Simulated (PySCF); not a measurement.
# C₅H₆FO₃−: NMR shifts and electronic excitations in gas and solvents, part 2 of 2

PySCF 2.14.0. Atoms count from 0. Earlier steps stand in the parts before.

### Step 5. TDDFT and polarisability: CAM-B3LYP/def2-SVPD

What the job is given:

```
{"job": {"kind": "uv", "xc": "CAM-B3LYP", "basis": "def2-SVPD", "dynamic": true, "nstates": 6, "ntriplets": 0}, "charge": -1, "multiplicity": 1}
C     -1.391953     1.184006    -0.796299
O     -0.643224     0.079037    -1.260817
C     -0.359668    -0.820326    -0.284656
F     -1.473178    -1.596958    -0.002452
C      0.939500    -1.517101    -0.233806
C      0.541685    -0.535089     0.857728
C      1.274019     0.841945     0.931329
O      2.275322     0.972725     0.212190
O      0.723514     1.654427     1.703663
H     -1.367668     1.948271    -1.586623
H     -0.950662     1.592488     0.130033
H     -2.443937     0.897262    -0.611255
H      0.928625    -2.594230    -0.040472
H      1.740817    -1.115277    -0.862682
H      0.199456    -0.928368     1.820256
```

With the program's defaults for keys left out, this is: TDDFT CAM-B3LYP/def2-SVPD, vertical, gas phase, core orbitals frozen in the response.

Log:

```text
coarse grid: 13496 points
cycle   1  E = -518.7169780871  dE =  1.687e+00  |g| = 1.268e+00  |ddm| = 5.649e+00
cycle   2  E = -518.4439050290  dE =  2.731e-01  |g| = 1.814e+00  |ddm| = 4.054e+00
cycle   3  E = -519.0319688274  dE = -5.881e-01  |g| = 1.149e-01  |ddm| = 2.709e+00
cycle   4  E = -519.0342183466  dE = -2.250e-03  |g| = 6.135e-02  |ddm| = 3.129e-01
cycle   5  E = -519.0350060076  dE = -7.877e-04  |g| = 1.097e-02  |ddm| = 1.076e-01
cycle   6  E = -519.0350298695  dE = -2.386e-05  |g| = 5.084e-03  |ddm| = 2.697e-02
cycle   7  E = -519.0350357072  dE = -5.838e-06  |g| = 9.633e-04  |ddm| = 1.036e-02
final grid: 133504 points
cycle   8  E = -519.1409088886  dE = -4.023e-05  |g| = 5.126e-03  |ddm| = 9.916e-02
cycle   9  E = -519.1409070725  dE =  1.816e-06  |g| = 6.304e-03  |ddm| = 1.629e-02
cycle  10  E = -519.1409138666  dE = -6.794e-06  |g| = 4.016e-04  |ddm| = 6.371e-03
cycle  11  E = -519.1409138909  dE = -2.426e-08  |g| = 2.435e-04  |ddm| = 1.066e-03
cycle  12  E = -519.1409139022  dE = -1.137e-08  |g| = 8.162e-05  |ddm| = 4.360e-04
cycle  13  E = -519.1409139034  dE = -1.212e-09  |g| = 2.080e-05  |ddm| = 1.382e-04
cycle  14  E = -519.1409139035  dE = -8.413e-11  |g| = 1.035e-05  |ddm| = 5.167e-05
converged SCF energy = -519.1409139035

Static polarisability (au): isotropic 76.818, principal 68.990 78.368 83.096

Singlet excitations
state   eV       nm        f      main configurations
  1   5.7877    214.2   0.00189   H->L 0.21, H->L+8 0.20, H->L+2 0.12
  2   5.9167    209.5   0.00942   H->L 0.43, H->L+3 0.32
  3   5.9995    206.7   0.01228   H-1->L 0.26, H-1->L+2 0.18, H-1->L+8 0.16
  4   6.1339    202.1   0.01854   H-1->L+1 0.28, H-1->L 0.25, H-1->L+3 0.16
  5   6.3353    195.7   0.00249   H-2->L 0.64, H-2->L+3 0.09
  6   6.4121    193.4   0.00800   H->L+1 0.68
```

Wall time 2.7 min (1 thread, shared host).

Frontier orbitals and where they lie:

| orbital | eV | atoms |
| --- | --- | --- |
| HOMO−3 | -5.39 | C5 20 %, O1 20 %, C2 19 % |
| HOMO−2 | -3.91 | O8 45 %, O7 40 %, C6 12 % |
| HOMO−1 | -3.69 | O7 58 %, C5 12 %, O8 12 % |
| HOMO | -3.49 | O8 64 %, O7 18 %, C6 6 % |
| LUMO | 4.68 | C0 25 %, O1 14 %, H9 12 % |
| LUMO+1 | 5.03 | H12 24 %, C4 21 %, F3 8 % |
| LUMO+2 | 5.59 | F3 29 %, O1 12 %, O7 8 % |

With each of the 6 states as a Gaussian band of 0.4 eV half-width at 1/e, the curve within the window shown has maxima at 204 nm (ε 1,800) L/(mol cm). Beyond the last state computed it falls off for lack of states. The curve at chosen wavelengths:

```
 nm  ε (L/mol/cm)
185           347
187           495
189           671
191           868
194          1182
196          1382
198          1558
200          1695
202          1782
204          1812
207          1750
209          1645
211          1501
213          1331
215          1149
217           965
220           710
222           561
224           434
226           329
228           244
230           178
233           107
235            75
237            51
239            35
```

Further results of this job:

| property | computed |
| --- | --- |
| polarisability (Å³) | 11.38 |
| HOMO–LUMO gap (eV) | 8.16 |
| −ε(HOMO) (eV) | 3.49 |
| C6 with itself (au) | 2621 |

### Step 6. TDDFT and polarisability: CAM-B3LYP/def2-SVPD in chloroform

Settings changed since step 5:

```diff
@@ -1,2 +1,2 @@
-{"job": {"kind": "uv", "xc": "CAM-B3LYP", "basis": "def2-SVPD", "dynamic": true, "nstates": 6, "ntriplets": 0}, "charge": -1, "multiplicity": 1}
+{"job": {"kind": "uv", "xc": "CAM-B3LYP", "basis": "def2-SVPD", "solvent": "chloroform", "nstates": 6, "ntriplets": 0}, "charge": -1, "multiplicity": 1}
 C     -1.391953     1.184006    -0.796299
```

With the program's defaults for keys left out, this is: TDDFT CAM-B3LYP/def2-SVPD, vertical, IEF-PCM chloroform (non-equilibrium linear response), core orbitals frozen in the response.

Log:

```text
coarse grid: 13496 points
cycle   1  E = -518.8078251260  dE =  1.597e+00  |g| = 1.254e+00  |ddm| = 5.647e+00
cycle   2  E = -518.5820702792  dE =  2.258e-01  |g| = 1.731e+00  |ddm| = 3.440e+00
cycle   3  E = -519.1087096830  dE = -5.266e-01  |g| = 9.414e-02  |ddm| = 2.017e+00
cycle   4  E = -519.1102283597  dE = -1.519e-03  |g| = 5.180e-02  |ddm| = 2.551e-01
cycle   5  E = -519.1108009013  dE = -5.725e-04  |g| = 9.989e-03  |ddm| = 8.434e-02
cycle   6  E = -519.1108186280  dE = -1.773e-05  |g| = 5.241e-03  |ddm| = 2.057e-02
cycle   7  E = -519.1108241897  dE = -5.562e-06  |g| = 1.340e-03  |ddm| = 8.119e-03
final grid: 133504 points
cycle   8  E = -519.2166282388  dE = -4.029e-05  |g| = 5.077e-03  |ddm| = 9.890e-02
cycle   9  E = -519.2166258654  dE =  2.373e-06  |g| = 6.508e-03  |ddm| = 1.563e-02
cycle  10  E = -519.2166330550  dE = -7.190e-06  |g| = 6.345e-04  |ddm| = 6.304e-03
cycle  11  E = -519.2166331129  dE = -5.792e-08  |g| = 3.624e-04  |ddm| = 1.107e-03
cycle  12  E = -519.2166331369  dE = -2.397e-08  |g| = 9.880e-05  |ddm| = 5.221e-04
cycle  13  E = -519.2166331389  dE = -1.956e-09  |g| = 1.732e-05  |ddm| = 1.602e-04
cycle  14  E = -519.2166331389  dE = -6.833e-11  |g| = 8.695e-06  |ddm| = 5.716e-05
converged SCF energy = -519.2166331389

Static polarisability (au): isotropic 91.459, principal 82.456 92.791 99.132

Singlet excitations
state   eV       nm        f      main configurations
  1   6.0532    204.8   0.00089   H->L+3 0.24, H->L+6 0.23, H->L+4 0.17
  2   6.2286    199.1   0.00216   H-1->L+3 0.27, H-1->L+6 0.21, H-1->L+4 0.15
  3   6.6540    186.3   0.01490   H->L 0.48, H->L+2 0.36
  4   6.8332    181.4   0.08039   H-1->L 0.49, H-1->L+2 0.19, H-1->L+1 0.12
  5   7.1123    174.3   0.00299   H-2->L 0.60, H-2->L+2 0.28
  6   7.3524    168.6   0.14644   H-2->L+3 0.25, H-2->L+1 0.19, H-2->L+4 0.11
```

It took 2.2 min on 1 thread, shared host.

Key values: HOMO -7.24 eV, LUMO 2.19 eV; lowest singlet 6.05 eV.

### Step 7. Ultraviolet spectrum: CAM-B3LYP/def2-SVPD in tetrahydrofuran

Settings changed since step 6:

```diff
@@ -1,2 +1,2 @@
-{"job": {"kind": "uv", "xc": "CAM-B3LYP", "basis": "def2-SVPD", "solvent": "chloroform", "nstates": 6, "ntriplets": 0}, "charge": -1, "multiplicity": 1}
+{"job": {"kind": "uv", "xc": "CAM-B3LYP", "basis": "def2-SVPD", "solvent": "tetrahydrofuran", "nstates": 6, "ntriplets": 0}, "charge": -1, "multiplicity": 1}
 C     -1.391953     1.184006    -0.796299
```

Method: TDDFT CAM-B3LYP/def2-SVPD, vertical, IEF-PCM tetrahydrofuran (non-equilibrium linear response), core orbitals frozen in the response.

Log:

```text
coarse grid: 13496 points
cycle   1  E = -518.8176713661  dE =  1.587e+00  |g| = 1.252e+00  |ddm| = 5.646e+00
cycle   2  E = -518.5961515062  dE =  2.215e-01  |g| = 1.723e+00  |ddm| = 3.430e+00
cycle   3  E = -519.1171407452  dE = -5.210e-01  |g| = 9.215e-02  |ddm| = 1.996e+00
cycle   4  E = -519.1185940000  dE = -1.453e-03  |g| = 5.092e-02  |ddm| = 2.498e-01
cycle   5  E = -519.1191467179  dE = -5.527e-04  |g| = 1.002e-02  |ddm| = 8.251e-02
cycle   6  E = -519.1191641510  dE = -1.743e-05  |g| = 5.348e-03  |ddm| = 2.022e-02
cycle   7  E = -519.1191698942  dE = -5.743e-06  |g| = 1.350e-03  |ddm| = 8.135e-03
final grid: 133504 points
cycle   8  E = -519.2249640815  dE = -4.033e-05  |g| = 5.036e-03  |ddm| = 9.900e-02
cycle   9  E = -519.2249617675  dE =  2.314e-06  |g| = 6.453e-03  |ddm| = 1.551e-02
cycle  10  E = -519.2249688261  dE = -7.059e-06  |g| = 6.230e-04  |ddm| = 6.237e-03
cycle  11  E = -519.2249688818  dE = -5.572e-08  |g| = 3.596e-04  |ddm| = 1.094e-03
cycle  12  E = -519.2249689054  dE = -2.364e-08  |g| = 9.811e-05  |ddm| = 5.187e-04
cycle  13  E = -519.2249689074  dE = -1.929e-09  |g| = 1.701e-05  |ddm| = 1.568e-04
cycle  14  E = -519.2249689074  dE = -6.651e-11  |g| = 8.627e-06  |ddm| = 5.635e-05
converged SCF energy = -519.2249689074

Static polarisability (au): isotropic 94.196, principal 84.999 95.496 102.094

Singlet excitations
state   eV       nm        f      main configurations
  1   6.0797    203.9   0.00083   H->L+4 0.24, H->L+3 0.24, H->L+6 0.16
  2   6.2504    198.4   0.00211   H-1->L+3 0.26, H-1->L+4 0.22, H-1->L+6 0.15
  3   6.7193    184.5   0.01445   H->L 0.49, H->L+2 0.29
  4   6.8977    179.7   0.08613   H-1->L 0.51, H-1->L+1 0.16, H-1->L+2 0.11
  5   7.1784    172.7   0.00326   H-2->L 0.64, H-2->L+2 0.23
  6   7.4116    167.3   0.15181   H-2->L+1 0.28, H-2->L+3 0.24, H-2->L+4 0.14
```

Wall time 2.3 min (1 thread, shared host).

In short: HOMO -7.64 eV, LUMO 1.93 eV; lowest singlet 6.08 eV.

### Step 8. Side by side: NMR shifts

Shifts (ppm) of some atoms, chosen among heavy atoms and hydrogens apart, with basis size and wall time:

| run | C6 | H14 | H12 | O8 | O7 | O1 | F3 | functions | time |
| --- | --- | --- | --- | --- | --- | --- | --- | --- | --- |
| PBE0/pcSseg-1 in chloroform | 170.9 | 1.85 | 0.92 | 344.6 | 338.3 | 72.1 | -150.3 | 183 | 80 s |
| PBE0/pcSseg-1 in tetrahydrofuran | 171.6 | 1.89 | 1.01 | 343.9 | 337.1 | 72.8 | -149.8 | 183 | 70 s |

The continuum's effect on the ground state:

| solvent | ε | polarisation energy (Eh) |
| --- | --- | --- |
| chloroform | 4.71 | -0.0790 |
| tetrahydrofuran | 7.43 | -0.0881 |

### Step 9. Run by run: electronic excitations

Excitations and ground-state properties, with basis size and wall time:

| run | lowest singlet (eV) | brightest (eV) | f | gap (eV) | α (Å³) | functions | time |
| --- | --- | --- | --- | --- | --- | --- | --- |
| CAM-B3LYP/def2-SVPD | 5.79 | 6.13 | 0.019 | 8.16 | 11.38 | 240 | 2.7 min |
| CAM-B3LYP/def2-SVPD in chloroform | 6.05 | 7.35 | 0.146 | 9.43 | 13.55 | 240 | 2.2 min |
| CAM-B3LYP/def2-SVPD in tetrahydrofuran | 6.08 | 7.41 | 0.152 | 9.56 | 13.96 | 240 | 2.3 min |

The continuum's effect on the ground state:

| solvent | ε | polarisation energy (Eh) |
| --- | --- | --- |
| chloroform | 4.71 | -0.0784 |
| tetrahydrofuran | 7.43 | -0.0876 |

### Step 10. Outcome

This closing draws on all 2 parts.

| quantity | value |
| --- | --- |
| point group | C1 |
| rotational constants (main isotopes) | 2.47, 1.38, 1.17 GHz |
| 13C shifts against TMS (PBE0/pcSseg-1, chloroform) | 170.9, 107.9, 56.0, 35.0, 19.0 ppm |
| 1H shifts against TMS (PBE0/pcSseg-1, chloroform, means over atoms taken as alike) | 3.88, 1.85, 1.36, 0.92 ppm |
| 17O shifts against H2O (PBE0/pcSseg-1, chloroform) | 344.6, 338.3, 72.1 ppm |
| 19F shifts against CFCl3 (PBE0/pcSseg-1, chloroform) | -150.3 ppm |
| lowest singlet (CAM-B3LYP/def2-SVPD) | 5.79 eV (214 nm), f = 0.002 |
| brightest single state of those computed | state 4, 6.13 eV, f = 0.019 |
| range of the shift of O7 | 337.1 to 338.3 ppm |
| range of the lowest singlet | 5.79 to 6.08 eV |

**Reading.** Over 11 steps the energy fell by 0.073 eV; of the close pairs, C5–C6 changed most, 1.592 to 1.561 Å. The most deshielded hydrogen is H9, H10, H11 (mean) (hydrogen on a methyl carbon bonded to O), at 3.88 ppm: its carbon carries O, hence the downfield position. The lowest singlet, at 5.79 eV, is HOMO→LUMO 0.21, HOMO→LUMO+8 0.20 and is weak; of the 6 states computed, the strongest absorption comes from state 4 at 6.13 eV. The lowest singlet lies above −ε(HOMO); no detachment energy was computed, so the anion's states may not be bound. In ppm, O7 moves most: its shift spreads over 1.2 ppm, from 337.1 (PBE0/pcSseg-1 in tetrahydrofuran) to 338.3 (PBE0/pcSseg-1 in chloroform). The continuum holds electrostatics alone: no hydrogen bonds to the solvent, and the gas-phase geometry is kept. The lowest singlet runs from 5.79 eV (CAM-B3LYP/def2-SVPD) to 6.08 eV (CAM-B3LYP/def2-SVPD in tetrahydrofuran), while the orbital gap spans 8.16 to 9.56 eV. The lowest state need not be the same one in every run.
